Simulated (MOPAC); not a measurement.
**PM3 run of Si2H5O2 (SMILES O[Si](O)[SiH3])**

Aim: the vertical ionisation energy of Si2H5O2 at PM3, from 2 runs. 

The calculation is run with MOPAC 23.2.5.

11 further runs of the same task are left out: 11 set aside as unsound or not needed.

### Step 1. The molecule

Si2H5O2: 9 atoms, total charge 0, spin state doublet. As SMILES, `O[Si](O)[SiH3]`. Geometry: optimised at PM3. This is one conformer, not always the lowest.

Bond lengths: O1–Si2 1.669 Å, Si2–O3 1.660 Å, Si2–Si4 2.414 Å, O1–H5 0.944 Å, O3–H6 0.946 Å, Si4–H7 1.489 Å, Si4–H8 1.489 Å, Si4–H9 1.489 Å. Some angles: O1–Si2–O3 101.4°, O1–Si2–Si4 122.5°, O3–Si2–Si4 117.4°, Si2–O1–H5 121.5°, Si2–O3–H6 119.8°, Si2–Si4–H7 107.9°, Si2–Si4–H8 108.4°, Si2–Si4–H9 113.5°, H7–Si4–H8 109.1°, H7–Si4–H9 108.9°.

### Step 2. Vibrational wavenumbers at PM3

job.mop reads:

```
THERMO UHF DOUBLET FORCE PM3 AUX(PRECISION=6) THREADS=1
H5O2Si2

O     -1.086858 1     1.700639 1    -0.418714 1
Si     0.068385 1     0.520660 1    -0.660001 1
O      1.465123 1     1.415450 1    -0.609847 1
Si     0.047952 1    -1.577226 1     0.533694 1
H     -2.005207 1     1.488954 1    -0.372103 1
H      1.421298 1     2.358762 1    -0.658818 1
H     -1.301431 1    -2.185173 1     0.369853 1
H      1.065405 1    -2.475205 1    -0.079003 1
H      0.339553 1    -1.437350 1     1.986697 1
```

Launch:

```sh
$ mopac job.mop
```

job.out:

```text
MOPAC v23.2.5
PM3 CALCULATION RESULTS
[...]
           Empirical Formula: H5 O2 Si2  =     9 atoms
      MOLECULAR POINT GROUP   :   C1
[...]
 DIPOLE           X         Y         Z       TOTAL
 POINT-CHG.    -0.369    -0.927    -1.474     1.780
 HYBRID        -1.483     0.688     1.062     1.949
 SUM           -1.852    -0.239    -0.412     1.912
          GRADIENT NORM =   0.01499
[...]
          ZERO POINT ENERGY      31.731 KCAL/MOL
[...]
 FREQUENCY            54.42         Si4 -- H 7         +32.5% (668.4%)      0.0%
[...]
 FREQUENCY           121.38         Si2 -- O 3         +40.3% (398.1%)      1.7%
[...]
 FREQUENCY          1903.47         Si4 -- H 7         +52.1% ( 72.9%)     98.4%
[...]
 FREQUENCY          1920.14         Si4 -- H 8         +46.6% ( 67.2%)     99.1%
[...]
 FREQUENCY          3910.34         O 3 -- H 6         +99.5% (100.0%)     99.9%
[...]
 FREQUENCY          3943.12         O 1 -- H 5         +99.5% (100.0%)     99.9%
[...]
   TEMP. (K)   PARTITION FUNCTION   H.O.F.    ENTHALPY  HEAT CAPACITY ENTROPY
                                   KCAL/MOL   CAL/MOLE    CAL/K/MOL  CAL/K/MOL
 298.00  VIB.     0.7194D+02                  2975.9101    18.9803    18.4832
         ROT.     0.1453D+06                   888.2803     2.9808    26.6019
         INT.     0.1045D+08                  3864.1904    21.9611    45.0851
         TRA.     0.8700D+27                  1480.4672     4.9680    39.5062
         TOT.                     -127.901    5344.6576    26.9291    84.5912
 200.00  VIB.     0.1354D+02                  1357.2227    13.8318    11.9647
         ROT.     0.7989D+05                   596.1613     2.9808    25.4132
[...]
           FORCE CONSTANT IN CARTESIAN COORDINATES (Millidynes/A)
    ATOM   CHEMICAL       X               Y               Z
   NUMBER   SYMBOL  FORCE CONSTANT  FORCE CONSTANT  FORCE CONSTANT
      1       O        7.401372        6.719537        0.215873
      2      Si        6.270712        6.315995        0.914734
      3       O        5.177595        8.457024        0.514219
      4      Si        2.963095        2.902837        2.950731
      5       H        2.933058        6.201054        0.070317
      6       H        4.515887        4.215196        0.414892
      7       H        0.421270        1.863684        0.250486
      8       H        1.937304        0.229178        0.370886
      9       H        0.238448        0.352513        1.916305
[...]
 * JOB ENDED NORMALLY *
[...]
```

Wall time 0.28 s (1 thread of Arm Neoverse N1, shared host).

### Step 3. The singlet cation: the energy at PM3

mol.mop reads:

```
charge=1 disp 1scf singlet pm3 aux(precision=9) threads=1
H5O2Si2

O     -1.086858 1     1.700639 1    -0.418714 1
Si     0.068385 1     0.520660 1    -0.660001 1
O      1.465123 1     1.415450 1    -0.609847 1
Si     0.047952 1    -1.577226 1     0.533694 1
H     -2.005207 1     1.488954 1    -0.372103 1
H      1.421298 1     2.358762 1    -0.658818 1
H     -1.301431 1    -2.185173 1     0.369853 1
H      1.065405 1    -2.475205 1    -0.079003 1
H      0.339553 1    -1.437350 1     1.986697 1
```

Launch:

```sh
$ mopac mol.mop
```

mol.out:

```text
MOPAC v23.2.5
PM3 CALCULATION RESULTS

 *  PM3        - The PM3 Hamiltonian to be used
 *  SINGLET    - SPIN STATE DEFINED AS A SINGLET
 *
 *
 *
 *                 CHARGE ON SYSTEM = +1
 *
 *
 *
 *  1SCF       - DO 1 SCF AND THEN STOP
 *  THREADS=1  - MULTI-THREADING NOT USED
 *  AUX        - OUTPUT AUXILIARY INFORMATION
 *  DISP       - PRINT DISPERSION AND HYDROGEN BOND ENERGIES
charge=1 disp 1scf singlet pm3 aux(precision=9) threads=1
 H5O2Si2

   ATOM   CHEMICAL          X               Y               Z
  NUMBER   SYMBOL      (ANGSTROMS)     (ANGSTROMS)     (ANGSTROMS)

     1       O         -1.08685800  *   1.70063900  *  -0.41871400  *
     2      Si          0.06838500  *   0.52066000  *  -0.66000100  *
     3       O          1.46512300  *   1.41545000  *  -0.60984700  *
     4      Si          0.04795200  *  -1.57722600  *   0.53369400  *
     5       H         -2.00520700  *   1.48895400  *  -0.37210300  *
     6       H          1.42129800  *   2.35876200  *  -0.65881800  *
     7       H         -1.30143100  *  -2.18517300  *   0.36985300  *
     8       H          1.06540500  *  -2.47520500  *  -0.07900300  *
     9       H          0.33955300  *  -1.43735000  *   1.98669700  *

          CARTESIAN COORDINATES

    NO.       ATOM           X           Y           Z

     1         O         -1.0869      1.7006     -0.4187
     2        Si          0.0684      0.5207     -0.6600
     3         O          1.4651      1.4155     -0.6098
     4        Si          0.0480     -1.5772      0.5337
     5         H         -2.0052      1.4890     -0.3721
     6         H          1.4213      2.3588     -0.6588
     7         H         -1.3014     -2.1852      0.3699
     8         H          1.0654     -2.4752     -0.0790
     9         H          0.3396     -1.4374      1.9867

           Empirical Formula: H5 O2 Si2  =     9 atoms

      MOLECULAR POINT GROUP   :   C1

 SINGLET STATE CALCULATION

      RHF CALCULATION, NO. OF DOUBLY OCCUPIED LEVELS = 12

 -------------------------------------------------------------------------------
 charge=1 disp 1scf singlet pm3 aux(precision=9) threads=1
 H5O2Si2

     1SCF WAS SPECIFIED, SO BFGS WAS NOT USED
     SCF FIELD WAS ACHIEVED

                              PM3 CALCULATION

          FINAL HEAT OF FORMATION =         28.41220 KCAL/MOL =     118.87663 KJ/MOL

          TOTAL ENERGY            =     -18546.63181 KCAL/MOL = ELECTRONIC ENERGY + CORE-CORE REPULSION
          ENERGY OF ATOMS         =      18575.04401 KCAL/MOL
                              SUM =         28.41220 KCAL/MOL
          DISPERSION ENERGY       =          0.00000 KCAL/MOL
                              SUM =         28.41220 KCAL/MOL = FINAL HEAT OF FORMATION

          TOTAL ENERGY            =       -804.25808 EV
          ELECTRONIC ENERGY       =      -2055.39213 EV
          CORE-CORE REPULSION     =       1251.13406 EV
          COSMO AREA              =        131.81 SQUARE ANGSTROMS
          COSMO VOLUME            =        124.16 CUBIC ANGSTROMS

          IONIZATION POTENTIAL    =         14.454493 EV
          HOMO LUMO ENERGIES (EV) =        -14.454 -6.669
          NO. OF FILLED LEVELS    =         12
          MOLECULAR WEIGHT        =         93.2093         POINT GROUP:  C1

          MOLECULAR DIMENSIONS (Angstroms)

            Atom       Atom       Distance
            H     7    H     6     5.39618
            H     5    H     8     4.67188
            H     9   Si     2     2.32018

          SCF CALCULATIONS        =          1

          WALL-CLOCK TIME         =      0.012 SECONDS
          COMPUTATION TIME        =      0.012 SECONDS

   ATOM   CHEMICAL          X               Y               Z
  NUMBER   SYMBOL      (ANGSTROMS)     (ANGSTROMS)     (ANGSTROMS)

     1       O         -1.08685800  *   1.70063900  *  -0.41871400  *
     2      Si          0.06838500  *   0.52066000  *  -0.66000100  *
     3       O          1.46512300  *   1.41545000  *  -0.60984700  *
     4      Si          0.04795200  *  -1.57722600  *   0.53369400  *
     5       H         -2.00520700  *   1.48895400  *  -0.37210300  *
     6       H          1.42129800  *   2.35876200  *  -0.65881800  *
     7       H         -1.30143100  *  -2.18517300  *   0.36985300  *
     8       H          1.06540500  *  -2.47520500  *  -0.07900300  *
     9       H          0.33955300  *  -1.43735000  *   1.98669700  *

                             CARTESIAN COORDINATES

   1    O       -1.086858000     1.700639000    -0.418714000
   2   Si        0.068385000     0.520660000    -0.660001000
   3    O        1.465123000     1.415450000    -0.609847000
   4   Si        0.047952000    -1.577226000     0.533694000
   5    H       -2.005207000     1.488954000    -0.372103000
   6    H        1.421298000     2.358762000    -0.658818000
   7    H       -1.301431000    -2.185173000     0.369853000
   8    H        1.065405000    -2.475205000    -0.079003000
   9    H        0.339553000    -1.437350000     1.986697000

           Empirical Formula: H5 O2 Si2  =     9 atoms

      MOLECULAR POINT GROUP   :   C1

                  EIGENVALUES
 -41.23324 -40.55486 -22.21044 -21.83113 -20.16726 -18.74647 -18.09084 -17.47223
 -16.57154 -15.74088 -15.65148 -14.45449  -6.66906  -5.16931  -3.54840  -2.94024
  -2.47683  -1.65250  -1.59762   0.45948   0.89985

              NET ATOMIC CHARGES AND DIPOLE CONTRIBUTIONS

  ATOM NO.   TYPE          CHARGE      No. of ELECS.   s-Pop       p-Pop
    1          O          -0.483213        6.4832     1.75260     4.73062
    2         Si           1.099132        2.9009     1.11919     1.78167
    3          O          -0.447415        6.4474     1.74580     4.70161
    4         Si           0.652470        3.3475     0.92798     2.41955
    5          H           0.249454        0.7505     0.75055
    6          H           0.251828        0.7482     0.74817
    7          H          -0.121564        1.1216     1.12156
    8          H          -0.111398        1.1114     1.11140
    9          H          -0.089293        1.0893     1.08929
 DIPOLE           X         Y         Z       TOTAL
 POINT-CHG.    -1.209    -2.252    -0.832     2.688
 HYBRID        -0.586     2.013    -0.821     2.251
 SUM           -1.795    -0.240    -1.653     2.451

          ATOMIC ORBITAL ELECTRON POPULATIONS

     Atom    s        px        py        pz
    1  O   1.75260   1.28013   1.64845   1.80203
    2 Si   1.11919   0.53056   0.82629   0.42483
    3  O   1.74580   1.62294   1.29261   1.78606
    4 Si   0.92798   0.86547   0.73720   0.81688
    5  H   0.75055
    6  H   0.74817
    7  H   1.12156
    8  H   1.11140
    9  H   1.08929

 *                    *
 * JOB ENDED NORMALLY *
 *                    *

 TOTAL JOB TIME:             0.02 SECONDS

 == MOPAC DONE ==
```

It took 0.04 s on 1 thread of Arm Neoverse N1, shared host.

### Step 4. What came out

Level: PM3.

| quantity | value |
| --- | --- |
| run 2, PM3: heat of formation | -127.9 kcal/mol |
| run 2, PM3: lowest harmonic wavenumber | 54 cm⁻¹ |
| run 2, PM3: highest harmonic wavenumber | 3943 cm⁻¹ |
| run 2, PM3: zero-point energy | 132.8 kJ/mol |
| singlet cation: total energy | -29.55594 Eh |
| singlet cation: HOMO energy | -14.45 eV |
| singlet cation: LUMO energy | -6.67 eV |
| singlet cation: HOMO–LUMO gap | 7.79 eV |
| singlet cation: heat of formation | 28.4 kcal/mol |
| vertical ionisation energy (to the singlet cation) | 6.778 eV |

In words: Removing an electron at fixed nuclei costs 6.78 eV (654 kJ/mol). Only the singlet of the ionised species was computed; a triplet could lie lower. All 21 modes (run 2, PM3) are real, so the shape is a minimum at this level.
